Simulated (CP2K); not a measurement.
# GeH2Cl (SMILES [Cl][GeH2]): AM1

What is the vertical ionisation energy of GeH2Cl at AM1? 

The results are computed with CP2K 2026.2.

7 further runs of the same task are left out: 5 that didn't finish, 2 set aside as unsound or not needed. Runs told in other sessions of the task aren't counted.

## Step 1: The molecule

GeH2Cl: 4 atoms, total charge 0, spin state doublet. SMILES: `[Cl][GeH2]`. The coordinates come from a PBE0-D4/def2-TZVP relaxation.

Bond lengths: Cl1–Ge2 2.156 Å, Ge2–H3 1.546 Å, Ge2–H4 1.546 Å. Angles: Cl1–Ge2–H3 106.8°, Cl1–Ge2–H4 106.8°, H3–Ge2–H4 112.3°.

## Step 2: The energy at AM1

Contents of qs.inp:

```
&GLOBAL
 PROJECT qs
 RUN_TYPE ENERGY
 PRINT_LEVEL MEDIUM
&END GLOBAL
&FORCE_EVAL
 METHOD QUICKSTEP
 &DFT
  MULTIPLICITY 2
  UKS T
  &QS
   METHOD AM1
   EPS_DEFAULT 1.0E-10
   &SE
    &COULOMB
     CUTOFF [angstrom] 50
     RC_RANGE [angstrom] 0
    &END COULOMB
    &EXCHANGE
     CUTOFF [angstrom] 50
     RC_RANGE [angstrom] 0
    &END EXCHANGE
   &END SE
  &END QS
  &POISSON
   PERIODIC NONE
   POISSON_SOLVER ANALYTIC
  &END POISSON
  &SCF
   SCF_GUESS ATOMIC
   EPS_SCF 1.0E-06
   MAX_SCF 80
   ADDED_MOS 2
   &DIAGONALIZATION
    ALGORITHM STANDARD
   &END DIAGONALIZATION
   &MIXING
    METHOD DIRECT_P_MIXING
    ALPHA 0.4
   &END MIXING
  &END SCF
  &PRINT
   &MOMENTS
    PERIODIC F
    REFERENCE COM
    MAX_MOMENT 1
   &END MOMENTS
   &MO ON
    ENERGIES T
    OCCUPATION_NUMBERS T
    NDIGITS 6
    &EACH
     QS_SCF 0
    &END EACH
    ADD_LAST NUMERIC
   &END MO
   &HIRSHFELD OFF
   &END HIRSHFELD
  &END PRINT
 &END DFT
 &SUBSYS
  &CELL
   ABC 10.9 8.8 10.5
   PERIODIC NONE
  &END CELL
  &COORD
   Cl    -1.562900     0.305200     0.993500
   Ge     0.106700    -0.451100    -0.141600
   H      0.072700     0.259600    -1.514200
   H      1.383400    -0.113700     0.662300
  &END COORD
  &TOPOLOGY
   &CENTER_COORDINATES
   &END CENTER_COORDINATES
  &END TOPOLOGY
 &END SUBSYS
&END FORCE_EVAL
```

Run with:

```bash
$ OMP_NUM_THREADS=1 cp2k.psmp qs.inp > qs.out
```

Output:

```text
CP2K| version string:                                       CP2K version 2026.2
[...]
 GLOBAL| Method name                                                        CP2K
[...]
 GLOBAL| Run type                                                         ENERGY
[...]
                             - Atoms:                                          4
[...]
                             - Spherical basis functions:                     10
[...]
 Number of electrons:                                                          7
[...]
     1 P_Mix/Diag. 0.40E+00    0.0     0.45324735       -16.3236246437 -1.63E+01
[...]
    18 DIIS/Diag.  0.43E-06    0.0     0.00000071       -17.7769807714 -8.45E-12
  *** SCF run converged in    18 steps ***
  Core-core repulsion energy [eV]:                            295.63500007799570
  Core Hamiltonian energy [eV]:                              -778.86956783505059
  Two-electron integral energy [eV]:                           -1.00335964582685
  Electronic energy [eV]:                                    -779.37124765796398
  Total energy [eV]:                                         -483.73624757996828
  Atomic reference energy [eV]:                               483.35669106437120
  Heat of formation [kcal/mol]:                                -8.75278187631573
[...]
 SE_DIPOLE| Moment [Debye]         -1.85443179       0.75169060       1.24562806
 SE_DIPOLE| Derivative [a.u.]       0.00000000       0.00000000       0.00000000
 ENERGY| Total FORCE_EVAL ( QS ) energy [hartree]            -17.776980771355262
[...]
```

Run time: 0.85 s. Hardware: 1 thread of Intel Xeon 6975P-C (Granite Rapids), shared host; peak memory 0.19 GiB.

## Step 3: The singlet cation at the same level

Contents of mol.inp:

```
&GLOBAL
    PROJECT_NAME mol
    RUN_TYPE ENERGY
    PRINT_LEVEL MEDIUM
&END GLOBAL

&FORCE_EVAL
    METHOD QS
    &DFT
        CHARGE 1
        # Quickstep
        &QS
            METHOD AM1
            EPS_DEFAULT 1.0E-10
            &SE
                &COULOMB
                    CUTOFF [angstrom] 50
                    RC_RANGE [angstrom] 0
                &END COULOMB
                &EXCHANGE
                    CUTOFF [angstrom] 50
                    RC_RANGE [angstrom] 0
                &END EXCHANGE
            &END SE
        &END QS
        # isolated system
        &POISSON
            PERIODIC NONE
            POISSON_SOLVER ANALYTIC
        &END POISSON
        &SCF
            SCF_GUESS ATOMIC
            EPS_SCF 1.0E-06
            MAX_SCF 80
            ADDED_MOS 2
            &DIAGONALIZATION
                ALGORITHM STANDARD
            &END DIAGONALIZATION
            &MIXING
                METHOD DIRECT_P_MIXING
                ALPHA 0.4
            &END MIXING
        &END SCF
        # extra output
        &PRINT
            &MOMENTS
                PERIODIC F
                REFERENCE COM
                MAX_MOMENT 1
            &END MOMENTS
            &MO ON
                ENERGIES T
                OCCUPATION_NUMBERS T
                NDIGITS 6
                &EACH
                    QS_SCF 0
                &END EACH
                ADD_LAST NUMERIC
            &END MO
            &HIRSHFELD OFF
            &END HIRSHFELD
        &END PRINT
    &END DFT
    # atoms, cell and kinds
    &SUBSYS
        # box in angstrom
        &CELL
            ABC 10.9 8.8 10.5
            PERIODIC NONE
        &END CELL
        &COORD
            Cl    -1.562900     0.305200     0.993500
            Ge     0.106700    -0.451100    -0.141600
            H      0.072700     0.259600    -1.514200
            H      1.383400    -0.113700     0.662300
        &END COORD
        &TOPOLOGY
            &CENTER_COORDINATES
            &END CENTER_COORDINATES
        &END TOPOLOGY
    &END SUBSYS
&END FORCE_EVAL
```

Run with:

```bash
$ OMP_NUM_THREADS=1 cp2k.psmp -i mol.inp > mol.out 2>&1
```

Output:

```text
CP2K| version string:                                       CP2K version 2026.2
[...]
 GLOBAL| Method name                                                        CP2K
[...]
 GLOBAL| Run type                                                         ENERGY
[...]
                             - Atoms:                                          4
[...]
                             - Spherical basis functions:                     10
[...]
 Number of electrons:                                                         12
[...]
     1 P_Mix/Diag. 0.40E+00    0.0     0.79600677       -15.8117393355 -1.58E+01
[...]
    18 DIIS/Diag.  0.20E-06    0.0     0.00000038       -17.4356137238 -5.33E-12
  *** SCF run converged in    18 steps ***
  Core-core repulsion energy [eV]:                            295.63500007799570
  Core Hamiltonian energy [eV]:                              -745.48697698500064
  Two-electron integral energy [eV]:                          -49.19040180985832
  Electronic energy [eV]:                                    -770.08217788992977
  Total energy [eV]:                                         -474.44717781193401
  Atomic reference energy [eV]:                               483.35669106437120
  Heat of formation [kcal/mol]:                               205.45827279518755
[...]
 SE_DIPOLE| Moment [Debye]         -3.18948759       2.88336495       2.41522501
 SE_DIPOLE| Derivative [a.u.]       0.00000000       0.00000000       0.00000000
 ENERGY| Total FORCE_EVAL ( QS ) energy [hartree]            -17.435613723762195
[...]
```

Run time: 0.81 s. Hardware: 1 thread of Intel Xeon 6975P-C (Granite Rapids), shared host; peak memory 0.19 GiB.

## Step 4: What came out

Level: AM1.

| quantity | value |
| --- | --- |
| doublet GeH2Cl: total energy | -17.77698 Eh |
| doublet GeH2Cl: dipole moment | 2.36 D |
| doublet GeH2Cl: HOMO energy (highest over α and β) | -9.43 eV |
| doublet GeH2Cl: LUMO energy (lowest over α and β) | -2.07 eV |
| doublet GeH2Cl: heat of formation | -8.8 kcal/mol |
| singlet cation: total energy | -17.43561 Eh |
| singlet cation: HOMO energy | -17.26 eV |
| singlet cation: LUMO energy | -9.12 eV |
| singlet cation: HOMO–LUMO gap | 8.14 eV |
| singlet cation: heat of formation | 205.5 kcal/mol |
| vertical ionisation energy (to the singlet cation) | 9.289 eV |

The vertical ionisation energy comes to 9.29 eV (896 kJ/mol). Only the singlet of the ionised species was computed; a triplet could lie lower.
